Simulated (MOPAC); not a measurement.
# PM3 run of C4H3F3 (SMILES FC1=CC(F)(F)C1)

What is the vertical ionisation energy of C4H3F3 at PM3? 

The calculation is run with MOPAC 23.2.5.

2 further runs of the same task are left out: 2 set aside as unsound or not needed.

### Step 1. Starting point

The species is C4H3F3 (10 atoms), meant as a singlet with charge 0. SMILES: `FC1=CC(F)(F)C1`. Geometry: optimised at PM3.

Bond lengths: F1–C2 1.319 Å, C2–C3 1.351 Å, C3–C4 1.548 Å, C4–F5 1.349 Å, C4–F6 1.349 Å, C2–C7 1.521 Å, C4–C7 1.599 Å, C3–H8 1.080 Å, C7–H9 1.099 Å, C7–H10 1.099 Å. Some angles: F1–C2–C3 134.3°, F1–C2–C7 128.5°, C3–C2–C7 97.2°, C2–C3–C4 92.1°, C3–C4–F5 117.0°, C3–C4–F6 117.0°, C3–C4–C7 86.5°, F5–C4–F6 103.7°, F5–C4–C7 116.4°, F6–C4–C7 116.4°.

### Step 2. The harmonic vibrations at PM3

c4h3f3.mop

```
FORCE THERMO(200,600,200) PM3 AUX(PRECISION=6) THREADS=1
job C4H3F3

F      1.162992 +1    -1.804745 +1     1.226591 +1
C      0.473213 +1    -0.915855 +1     0.538764 +1
C     -0.656908 +1    -0.965313 +1    -0.199946 +1
C     -0.572477 +1     0.544203 +1    -0.532993 +1
F     -0.437917 +1     0.878881 +1    -1.833029 +1
F     -1.586732 +1     1.324347 +1    -0.105356 +1
C      0.761035 +1     0.565165 +1     0.348301 +1
H     -1.384873 +1    -1.708240 +1    -0.492464 +1
H      1.682502 +1     0.807536 +1    -0.198761 +1
H      0.715279 +1     1.182600 +1     1.255939 +1
```

Command:

```sh
$ mopac c4h3f3.mop
```

c4h3f3.out:

```text
MOPAC v23.2.5
PM3 CALCULATION RESULTS
[...]
           Empirical Formula: C4 H3 F3  =    10 atoms
      MOLECULAR POINT GROUP   :   Cs
[...]
 DIPOLE           X         Y         Z       TOTAL
 POINT-CHG.    -0.673    -0.532     0.000     0.858
 HYBRID        -0.297     0.036    -0.000     0.299
 SUM           -0.970    -0.496     0.000     1.089
          GRADIENT NORM =   0.00867
[...]
          ZERO POINT ENERGY      41.262 KCAL/MOL
[...]
 FREQUENCY           138.91         C  3 -- C  7         +17.4% (294.6%)      0.0%
[...]
 FREQUENCY           320.11         C  3 -- C  7         +20.1% (146.2%)      0.0%
[...]
 FREQUENCY          1965.14         C  2 -- C  3         +29.4% ( 91.1%)     91.9%
[...]
 FREQUENCY          3061.32         C  7 -- H 10         +48.3% ( 72.3%)     97.0%
[...]
 FREQUENCY          3109.56         C  7 -- H 10         +49.0% ( 69.5%)     96.8%
[...]
 FREQUENCY          3217.75         C  3 -- H  8         +94.1% ( 99.9%)    100.0%
[...]
   TEMP. (K)   PARTITION FUNCTION   H.O.F.    ENTHALPY  HEAT CAPACITY ENTROPY
                                   KCAL/MOL   CAL/MOLE    CAL/K/MOL  CAL/K/MOL
 298.00  VIB.     0.5355D+01                  1759.7976    14.4508     9.2399
         ROT.     0.2111D+06                   888.2803     2.9808    27.3443
         INT.     0.1131D+07                  2648.0779    17.4316    36.5842
         TRA.     0.1086D+28                  1480.4672     4.9680    39.9469
         TOT.                     -101.620    4128.5451    22.3996    76.5311
 200.00  VIB.     0.2203D+01                   631.4246     8.5198     4.7269
         ROT.     0.1161D+06                   596.1613     2.9808    26.1556
[...]
           FORCE CONSTANT IN CARTESIAN COORDINATES (Millidynes/A)
    ATOM   CHEMICAL       X               Y               Z
   NUMBER   SYMBOL  FORCE CONSTANT  FORCE CONSTANT  FORCE CONSTANT
      1       F       11.053157        0.756772        0.312531
      2       C       18.898533        9.552854        2.283848
      3       C        8.837546       14.914630        2.293495
      4       C       12.592839        5.208787       12.263307
      5       F        4.410572        0.690024        6.934501
      6       F        4.410641        0.690014        6.934442
      7       C        5.281247        9.761249        8.546633
      8       H        0.611390        5.659401        0.321554
      9       H        0.624587        2.226370        3.740431
     10       H        0.624585        2.227059        3.739744
[...]
 * JOB ENDED NORMALLY *
[...]
```

Wall time 0.14 s (1 thread of Arm Neoverse V1, shared host).

### Step 3. The doublet cation: the energy at PM3

mol.mop

```
PM3 DOUBLET 1SCF DISP CHARGE=1 AUX(PRECISION=6) THREADS=1


F      1.162992 +1    -1.804745 +1     1.226591 +1
C      0.473213 +1    -0.915855 +1     0.538764 +1
C     -0.656908 +1    -0.965313 +1    -0.199946 +1
C     -0.572477 +1     0.544203 +1    -0.532993 +1
F     -0.437917 +1     0.878881 +1    -1.833029 +1
F     -1.586732 +1     1.324347 +1    -0.105356 +1
C      0.761035 +1     0.565165 +1     0.348301 +1
H     -1.384873 +1    -1.708240 +1    -0.492464 +1
H      1.682502 +1     0.807536 +1    -0.198761 +1
H      0.715279 +1     1.182600 +1     1.255939 +1
```

Command:

```sh
$ mopac mol.mop
```

mol.out:

```text
MOPAC v23.2.5
PM3 CALCULATION RESULTS
[...]
           Empirical Formula: C4 H3 F3  =    10 atoms
      MOLECULAR POINT GROUP   :   Cs
[...]
     SCF FIELD WAS ACHIEVED
[...]
                              SUM =        140.63441 KCAL/MOL = FINAL HEAT OF FORMATION
          TOTAL ENERGY            =      -1829.47013 EV
          ELECTRONIC ENERGY       =      -5568.61918 EV
          CORE-CORE REPULSION     =       3739.14904 EV
          COSMO AREA              =        122.31 SQUARE ANGSTROMS
          COSMO VOLUME            =        109.55 CUBIC ANGSTROMS
          IONIZATION POTENTIAL    =         18.431564 EV
          ALPHA SOMO LUMO (EV)    =        -18.432 -7.956
          BETA  SOMO LUMO (EV)    =        -18.556-10.212
          NO. OF ALPHA ELECTRONS  =         20
          NO. OF BETA  ELECTRONS  =         19
          MOLECULAR WEIGHT        =        108.0629         POINT GROUP:  Cs
[...]
                             CARTESIAN COORDINATES
   1    F        1.162992000    -1.804745000     1.226591000
   2    C        0.473213000    -0.915855000     0.538764000
   3    C       -0.656908000    -0.965313000    -0.199946000
   4    C       -0.572477000     0.544203000    -0.532993000
   5    F       -0.437917000     0.878881000    -1.833029000
   6    F       -1.586732000     1.324347000    -0.105356000
   7    C        0.761035000     0.565165000     0.348301000
   8    H       -1.384873000    -1.708240000    -0.492464000
   9    H        1.682502000     0.807536000    -0.198761000
  10    H        0.715279000     1.182600000     1.255939000
           Empirical Formula: C4 H3 F3  =    10 atoms
[...]
              NET ATOMIC CHARGES AND DIPOLE CONTRIBUTIONS
  ATOM NO.   TYPE          CHARGE      No. of ELECS.   s-Pop       p-Pop
    1          F           0.055795        6.9442     1.75209     5.19211
    2          C           0.365204        3.6348     1.23149     2.40330
    3          C           0.082124        3.9179     1.26855     2.64932
    4          C           0.247098        3.7529     1.19163     2.56127
    5          F          -0.064740        7.0647     1.76823     5.29651
    6          F          -0.064737        7.0647     1.76823     5.29650
    7          C          -0.171319        4.1713     1.20589     2.96543
    8          H           0.192825        0.8072     0.80718
    9          H           0.178874        0.8211     0.82113
   10          H           0.178876        0.8211     0.82112
 DIPOLE           X         Y         Z       TOTAL
 POINT-CHG.     1.664    -2.785     1.824     3.721
 HYBRID         0.169    -0.506     0.243     0.586
 SUM            1.833    -3.290     2.067     4.296
[...]
                    (S**2)  =    0.758161
[...]
 * JOB ENDED NORMALLY *
[...]
```

Run time: 0.04 s. Hardware: 1 thread of Arm Neoverse V1, shared host.

### Step 4. Outcome

Level: PM3.

```
                                          quantity            value
                     run 2, PM3: heat of formation  -101.6 kcal/mol
            run 2, PM3: lowest harmonic wavenumber         139 cm⁻¹
           run 2, PM3: highest harmonic wavenumber        3218 cm⁻¹
                     run 2, PM3: zero-point energy     172.6 kJ/mol
                      doublet cation: total energy     -67.23179 Eh
        doublet cation: HOMO energy (over α and β)        -18.43 eV
                 doublet cation: heat of formation   140.6 kcal/mol
                              doublet cation: ⟨S²⟩            0.758
vertical ionisation energy (to the doublet cation)        10.505 eV
```

The vertical ionisation energy comes to 10.51 eV (242 kcal/mol). All 24 modes (run 2, PM3) are real, so the shape is a minimum at this level.
